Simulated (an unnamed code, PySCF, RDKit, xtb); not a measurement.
# Which structure has the formula CHClISi?, part 2 of 2

Given the formula CHClISi (odd number of electrons) and nothing else, which arrangement of the atoms is the most stable in the gas at 298.15 K, and what are its properties?

xtb, the unnamed code and PySCF; isolated molecules.

## (12) Free energies and the winner

Energies in kcal/mol from c704; G adds the thermal terms to the CCSD(T)/def2-SVP + MP2/def2-TZVPP - MP2/def2-SVP energy. The columns left of the relaxed level are at the tight-binding geometries.

```csv
label,SMILES,spin,GFN2-xTB,HF/STO-3G,r2SCAN-D4/def2-SVP,BLYP-D3(BJ)/def2-SVP,HF/def2-SVP,MP2/def2-SVP,CCSD(T)/def2-SVP + MP2/def2-TZVPP - MP2/def2-SVP,G,share at equilibrium,T1
c704,Cl[Si][CH]I,doublet,0.0,0.0,0.0,0.0,0.0,0.0,0.0,0.0,74.4 %,0.028
c185,Cl[Si][CH]I,doublet,-0.3,3.3,-0.9,-0.6,0.9,0.7,0.5,0.6,25.6 %,0.031
c959,Cl[CH][Si]I,doublet,-4.9,6.6,0.9,2.7,4.0,2.5,5.2,5.6,< 0.1 %,0.025
c937b,[Cl][CH][Si][I] ‡,doublet,-4.1,8.3,1.7,3.7,6.2,4.0,6.5,6.5,< 0.1 %,0.027
```

‡ marks the bonded skeleton alone, with all bonds drawn single: no Lewis structure was assigned that passes a check against the bond lengths.

Lowest found: c704, `Cl[Si][CH]I`, a doublet of point group Cs. Bond lengths: C1–I3 2.106 Å, C1–Si4 1.883 Å, Cl2–Si4 2.153 Å, C1–H5 1.106 Å. Angles: I3–C1–Si4 119.4°, C1–Si4–Cl2 95.1°, I3–C1–H5 111.4°, Si4–C1–H5 129.1°.

```xyz
5

C     0.0333   -0.2227   -0.7510
Cl    1.3142    0.8273    1.7307
I    -0.4735   -1.3218   -2.4743
Si    1.5290   -0.7398    0.2700
H    -0.6682    0.6162   -0.5859
```

## (13) Density, orbitals and dipole (PBE0/def2-TZVPD)

Contents of input.yaml:

```yaml
crystal:
  periodic: [false, false, false]
  atoms:
    - {symbol: C, position_ang: [0.033307, -0.222741, -0.751006]}
    - {symbol: Cl, position_ang: [1.314196, 0.827336, 1.730737]}
    - {symbol: I, position_ang: [-0.473538, -1.321807, -2.474322]}
    - {symbol: Si, position_ang: [1.529038, -0.739754, 0.270023]}
    - {symbol: H, position_ang: [-0.668184, 0.616197, -0.585900]}
basis:
  gaussian:
    orbitals: def2-TZVPD
hamiltonian:
  xc: pbe0
output:
  forces: true
  orbitals: {seedname: orbitals}
magnetization:
  spin_polarized: true
  initial_magnetization: 1
```

On the command line:

```bash
$ dft run input.yaml --threads 1 --pin off --max-ram 2610MiB --events-out events.jsonl --progress --plain --runs-dir runs
```

Standard output, cut to the lines that bear on the results:

```text
Warning: RAYON_NUM_THREADS=1 ignored (pool sized by the plan → 1); use --threads N
Functional definition: PBE0
  name "PBE0"
[...]
1288 factors; their error is unknown
[...]
mean field -29546.13896943 eV, -1085.8005800341 hartree, gradient 4.2e-5 eV, S^2 0.757648; 2 other end points of the search recorded, 0 dependent functions left out
[...]
reference -29546.13901166 eV, -1085.8005815862 hartree; 32, 31 occupied and 162, 163 virtual orbitals, 1288 factors
Total energy: -29546.13901166 eV, -1085.8005815862 hartree
Atom 0 at     0.033307    -0.222741    -0.751006 Å, force    -0.205697    -0.103532    -0.330726 eV/Å
Atom 1 at     1.314196     0.827336     1.730737 Å, force     0.067584    -0.502826    -0.469678 eV/Å
Atom 2 at    -0.473538    -1.321807    -2.474322 Å, force     0.268082     0.458468     0.779312 eV/Å
Atom 3 at     1.529038    -0.739754     0.270023 Å, force    -0.497577     0.601743     0.122783 eV/Å
Atom 4 at    -0.668184     0.616197    -0.585900 Å, force     0.367608    -0.453853    -0.101691 eV/Å
Dipole moment:    -0.191684    -0.101843    -0.311798 e Å
```

It took 28 s on 1 thread of Arm Neoverse V2, shared host; peak memory 0.6 GiB.

## (14) Frequencies after a tight-binding relaxation (GFN2-xTB)

Contents of start.xyz:

```xyz
5
c704
C      0.033307    -0.222741    -0.751006
Cl     1.314196     0.827336     1.730737
I     -0.473538    -1.321807    -2.474322
Si     1.529038    -0.739754     0.270023
H     -0.668184     0.616197    -0.585900
```

On the command line:

```bash
$ xtb start.xyz --gfn 2 --ohess tight --uhf 1
```

Standard output, cut to the lines that bear on the results:

```text
* xtb version 6.7.1
[...]
          :  # basis functions                  35          :
[...]
          :  # electrons                        23          :
[...]
          :  Hamiltonian                  GFN2-xTB          :
[...]
          :  net charge                          0          :
          :  unpaired electrons                  1          :
[...]
   *** convergence criteria satisfied after 20 iterations ***
[...]
   *** GEOMETRY OPTIMIZATION CONVERGED AFTER 14 ITERATIONS ***
[...]
   *** convergence criteria satisfied after 3 iterations ***
[...]
         ::                     SUMMARY                     ::
         :::::::::::::::::::::::::::::::::::::::::::::::::::::
         :: total energy             -12.670511322405 Eh    ::
         :: gradient norm              0.000084831825 Eh/a0 ::
         :: HOMO-LUMO gap              1.991131731011 eV    ::
         ::.................................................::
         :: SCC energy               -12.721729940062 Eh    ::
         :: -> isotropic ES            0.013812278051 Eh    ::
         :: -> anisotropic ES         -0.004276125377 Eh    ::
         :: -> anisotropic XC         -0.006651857638 Eh    ::
         :: -> dispersion             -0.004576647695 Eh    ::
         :: repulsion energy           0.051218617657 Eh    ::
         :: add. restraining           0.000000000000 Eh    ::
         :: total charge              -0.000000000000 e     ::
         :::::::::::::::::::::::::::::::::::::::::::::::::::::
[...]
        12        1.0000           -0.3460660              -9.4169 (HOMO)
        13                         -0.2728936              -7.4258 (LUMO)
[...]
     #   Z          covCN         q      C6AA      α(0)
     1   6          2.766    -0.129    31.260     9.156
     2  17          0.803    -0.253   107.055    15.828
     3  53          1.147    -0.125   381.223    33.705
     4  14          1.866     0.450   181.794    28.654
     5   1          0.933     0.057     2.238     2.339
[...]
          | TOTAL ENERGY              -12.670511322402 Eh   |
          | TOTAL ENTHALPY            -12.648199548223 Eh   |
          | TOTAL FREE ENERGY         -12.687195748218 Eh   |
          | GRADIENT NORM               0.000084867541 Eh/α |
[...]
```

## (15) Electronic excitations (TD-B3LYP/def2-SVPD)

Contents of calc.py:

```python
from pyscf import gto, dft, tdscf

system = gto.M(
    atom='''
C        0.033307      -0.222741      -0.751006
Cl       1.314196       0.827336       1.730737
I       -0.473538      -1.321807      -2.474322
Si       1.529038      -0.739754       0.270023
H       -0.668184       0.616197      -0.585900
''',
    charge=0,
    max_memory=1860,
    verbose=3,
    ecp={'I': 'def2-svp'},
    spin=1,
    basis='def2-svpd',
)

myscf = dft.UKS(system, xc='b3lyp')
myscf = myscf.density_fit(auxbasis='def2-universal-jkfit')
myscf.grids.level = 2
myscf.max_cycle = 100
myscf.kernel()
if not myscf.converged:
    myscf = myscf.newton().run(myscf.mo_coeff, myscf.mo_occ)

energy = myscf.e_tot
print('E(%s) = %.9f' % ('B3LYP', energy))

td = myscf.TDA()
td.nstates = 5
td.kernel()
td.analyze()
roots = td.e * 27.211386
osc = td.oscillator_strength()
print('state   eV      nm      f')
for i, (w, f) in enumerate(zip(roots, osc), 1):
    print('%3d %9.4f %8.1f %9.5f' % (i, w, 1239.842 / w, f))
```

On the command line:

```bash
$ OMP_NUM_THREADS=1 python calc.py
```

Standard output:

```text
WARN: HOMO -0.558330576996602 >= LUMO -0.558330576996604

converged SCF energy = -1085.93437080464  <S^2> = 0.75614774  2S+1 = 2.0061383
E(B3LYP) = -1085.934370805
Excitation energies (eV)
[1.29365917 2.25963421 3.05691087 3.17795281 3.43638145]

** Excitation energies and oscillator strengths **
state   eV      nm      f
  1    1.2937    958.4   0.00108
  2    2.2596    548.7   0.00001
  3    3.0569    405.6   0.00258
  4    3.1780    390.1   0.08499
  5    3.4364    360.8   0.00040
```

The roots found:

```csv
excited state,energy (eV),strength
1,1.294,0.0011
2,2.260,0.0000
3,3.057,0.0026
4,3.178,0.0850
5,3.436,0.0004
```

## (16) The cation at the same geometry (PBE0/def2-TZVPD)

Contents of input.yaml:

```yaml
crystal:
  periodic: [false, false, false]
  atoms:
    - symbol: C
      position_ang: [0.033307, -0.222741, -0.751006]
    - symbol: Cl
      position_ang: [1.314196, 0.827336, 1.730737]
    - symbol: I
      position_ang: [-0.473538, -1.321807, -2.474322]
    - symbol: Si
      position_ang: [1.529038, -0.739754, 0.270023]
    - symbol: H
      position_ang: [-0.668184, 0.616197, -0.585900]
basis:
  gaussian: {orbitals: def2-TZVPD}
total_charge: 1
hamiltonian: {xc: pbe0}
```

On the command line:

```bash
$ dft run input.yaml --threads 1 --pin off --max-ram 2610MiB --events-out events.jsonl --progress --plain --runs-dir runs
```

Standard output:

```text
Warning: RAYON_NUM_THREADS=1 ignored (pool sized by the plan → 1); use --threads N
Functional definition: PBE0
  name "PBE0"
  parameter a = 0.25
  parameter kappa = 0.804
  parameter beta = 0.06672455060314922
  exchange = (1 - a)*pbe_x(kappa = kappa, mu = beta*pi^2/3) + a*exact_x
  correlation = pbe_c(beta = beta)
1288 factors; their error is unknown
mean field evaluation 1: about -29515.8785 eV, gradient 8.5e1 eV
mean field evaluation 2: about -29462.7127 eV, gradient 1.5e2 eV
mean field evaluation 4: about -29536.6535 eV, gradient 9.5e0 eV
mean field evaluation 8: about -29536.8179 eV, gradient 8.4e-2 eV
mean field evaluation 16: about -29537.0826 eV, gradient 5.8e-4 eV
mean field -29537.08258250 eV, -1085.4677639532 hartree, gradient 2.6e-5 eV, S^2 0.000000; 2 other end points of the search recorded, 0 dependent functions left out
reference -29537.08262138 eV, -1085.4677653821 hartree; 31, 31 occupied and 163, 163 virtual orbitals, 1288 factors
Total energy: -29537.08262138 eV, -1085.4677653821 hartree
```

It took 11 s on 1 thread of Arm Neoverse V2, shared host.

Difference from the parent: 9.06 eV. Only this spin of the product was run; a higher spin can lie lower.

## (17) The anion at the same geometry (PBE0/def2-TZVPD)

Contents of input.yaml:

```yaml
crystal:
  periodic: [false, false, false]
  atoms:
    - {symbol: C, position_ang: [0.033307, -0.222741, -0.751006]}
    - {symbol: Cl, position_ang: [1.314196, 0.827336, 1.730737]}
    - {symbol: I, position_ang: [-0.473538, -1.321807, -2.474322]}
    - {symbol: Si, position_ang: [1.529038, -0.739754, 0.270023]}
    - {symbol: H, position_ang: [-0.668184, 0.616197, -0.585900]}
basis:
  gaussian:
    orbitals: def2-TZVPD
hamiltonian:
  xc: {name: PBE0}
scf:
  lower_state_search: "off"
total_charge: -1
```

On the command line:

```bash
$ dft run input.yaml --threads 1 --pin off --max-ram 2610MiB --events-out events.jsonl --progress --plain --runs-dir runs
```

Standard output, cut to the lines that bear on the results:

```text
Warning: RAYON_NUM_THREADS=1 ignored (pool sized by the plan → 1); use --threads N
Functional definition: PBE0
  name "PBE0"
[...]
1288 factors; their error is unknown
[...]
mean field -29548.67718076 eV, -1085.8938575803 hartree, gradient 6.1e-6 eV, S^2 0.000000; 0 other end points of the search recorded, 0 dependent functions left out
reference -29548.67722655 eV, -1085.8938592631 hartree; 32, 32 occupied and 162, 162 virtual orbitals, 1288 factors
Total energy: -29548.67722655 eV, -1085.8938592631 hartree
Checks for a lower state left out: stability, starts, cluster_reference, orbital_swaps, neighbouring_geometries, increment
```

It took 4.8 s on 1 thread of Arm Neoverse V2, shared host.

Parent less the species with the added electron: 2.54 eV.

## (18) The quartet at the same geometry (PBE0/def2-TZVPD)

Contents of input.yaml:

```yaml
crystal:
  periodic: [false, false, false]
  atoms:
    - symbol: C
      position_ang: [0.033307, -0.222741, -0.751006]
    - symbol: Cl
      position_ang: [1.314196, 0.827336, 1.730737]
    - symbol: I
      position_ang: [-0.473538, -1.321807, -2.474322]
    - symbol: Si
      position_ang: [1.529038, -0.739754, 0.270023]
    - symbol: H
      position_ang: [-0.668184, 0.616197, -0.585900]
basis:
  gaussian:
    orbitals: def2-TZVPD
hamiltonian:
  xc: pbe0
total_charge: 0
magnetization:
  spin_polarized: true
  initial_magnetization: 3
```

On the command line:

```bash
$ dft run input.yaml --threads 1 --pin off --max-ram 2610MiB --events-out events.jsonl --progress --plain --runs-dir runs
```

Standard output:

```text
Warning: RAYON_NUM_THREADS=1 ignored (pool sized by the plan → 1); use --threads N
Functional definition: PBE0
  name "PBE0"
  parameter a = 0.25
  parameter kappa = 0.804
  parameter beta = 0.06672455060314922
  exchange = (1 - a)*pbe_x(kappa = kappa, mu = beta*pi^2/3) + a*exact_x
  correlation = pbe_c(beta = beta)
1288 factors; their error is unknown
mean field evaluation 1: about -29528.0012 eV, gradient 4.7e1 eV
mean field evaluation 2: about -29461.5153 eV, gradient 1.0e2 eV
mean field evaluation 4: about -29542.8559 eV, gradient 1.0e1 eV
mean field evaluation 8: about -29543.3902 eV, gradient 1.3e-1 eV
mean field evaluation 16: about -29543.6596 eV, gradient 1.2e-3 eV
mean field -29543.65961166 eV, -1085.7094653169 hartree, gradient 4.0e-5 eV, S^2 3.761313; 0 other end points of the search recorded, 0 dependent functions left out
reference -29543.65965479 eV, -1085.7094669017 hartree; 33, 30 occupied and 161, 164 virtual orbitals, 1288 factors
Total energy: -29543.65965479 eV, -1085.7094669017 hartree
```

Wall time 17 s (1 thread of Arm Neoverse V2, shared host); peak memory 0.62 GiB.

It lies 2.48 eV above the doublet.

## (19) Stability of the SCF solution (PBE0/def2-SVP)

Edit start.xyz of step 14 so:

```diff
@@ -1,3 +1,3 @@
 5
-c704
+
 C      0.033307    -0.222741    -0.751006
```

Contents of job.py:

```python
from pyscf import gto, dft

molecule = gto.M(
    atom='start.xyz',
    ecp={'I': 'def2-svp'},
    max_memory=1860,
    verbose=3,
    spin=1,
    basis='def2-svp',
)

calc0 = dft.UKS(molecule, xc='pbe0')
calc0 = calc0.density_fit(auxbasis='def2-universal-jkfit')
calc0.max_cycle = 100
calc0.grids.level = 3
calc0.kernel()
if not calc0.converged:
    calc0 = calc0.newton().run(calc0.mo_coeff, calc0.mo_occ)

etot = calc0.e_tot
print(f'total energy: {etot:.8f} hartree')
mo_i, mo_e, stable_i, stable_e = calc0.stability(internal=True, external=True, return_status=True)
print('stable: internal', stable_i, 'external', stable_e)
```

On the command line:

```bash
$ OMP_NUM_THREADS=1 python job.py
```

Standard output:

```text
WARN: HOMO -0.565491718953043 >= LUMO -0.565491718953045

converged SCF energy = -1085.48555034399  <S^2> = 0.7567059  2S+1 = 2.0066947
total energy: -1085.48555034 hartree
<class 'pyscf.df.df_jk.DFUKS'> wavefunction is stable in the internal stability analysis
<class 'pyscf.df.df_jk.DFUKS'> wavefunction is stable in the real -> complex stability analysis
<class 'pyscf.df.df_jk.DFUKS'> wavefunction has an UHF/UKS -> GHF/GKS instability
stable: internal True external False
```

The stability test raises a flag; for an open shell a flag towards a general spinor solution can be the free rotation of the spin.

## (20) Summary of results

This closing draws on all 2 parts.

| quantity | value |
| --- | --- |
| lowest structure found | Cl[Si][CH]I, doublet, Cs |
| next finalist | Cl[Si][CH]I, doublet, 0.6 kcal/mol higher in G |
| share at equilibrium, among the finalists | 74.4 % |
| funnel | 36 starts, 16 minima at GFN2-xTB, 11 screening runs, 5 relaxed, 4 ranked |
| harmonic wavenumbers, lowest and highest (BLYP-D3(BJ)/def2-SVP) | 69 and 3066 cm⁻¹ |
| rotational constants, same geometry | 0.496, 0.02042, 0.01961 cm⁻¹ |
| dipole moment (PBE0/def2-TZVPD) | 1.82 D |
| HOMO energy (highest over α and β) (PBE0/def2-TZVPD) | -7.16 eV |
| LUMO energy (lowest over α and β) (PBE0/def2-TZVPD) | -4.14 eV |
| lowest excitation (TD-B3LYP/def2-SVPD) | 1.29 eV (f = 0.001) |
| strongest of the states computed, same level | 3.18 eV (f = 0.085) |
| vertical ionisation energy (to the singlet cation) | 9.06 eV |
| vertical electron affinity | 2.54 eV |
| vertical quartet less doublet | +2.48 eV |

The search ends on `Cl[Si][CH]I`. The next finalist is drawn with the same bonds. At 0.6 kcal/mol the two aren't resolved. HF/STO-3G, r2SCAN-D4/def2-SVP, BLYP-D3(BJ)/def2-SVP, HF/def2-SVP and MP2/def2-SVP already put its bonding pattern lowest among the structures in one piece; GFN2-xTB favours the doublet Cl[CH][Si]I. Spin-orbit coupling, which matters for elements this heavy, is left out. The stability test raises a flag; for an open shell a flag towards a general spinor solution can be the free rotation of the spin. The search is not exhaustive (a finite list of starts, one conformer a finalist), so a lower isomer can't be ruled out.
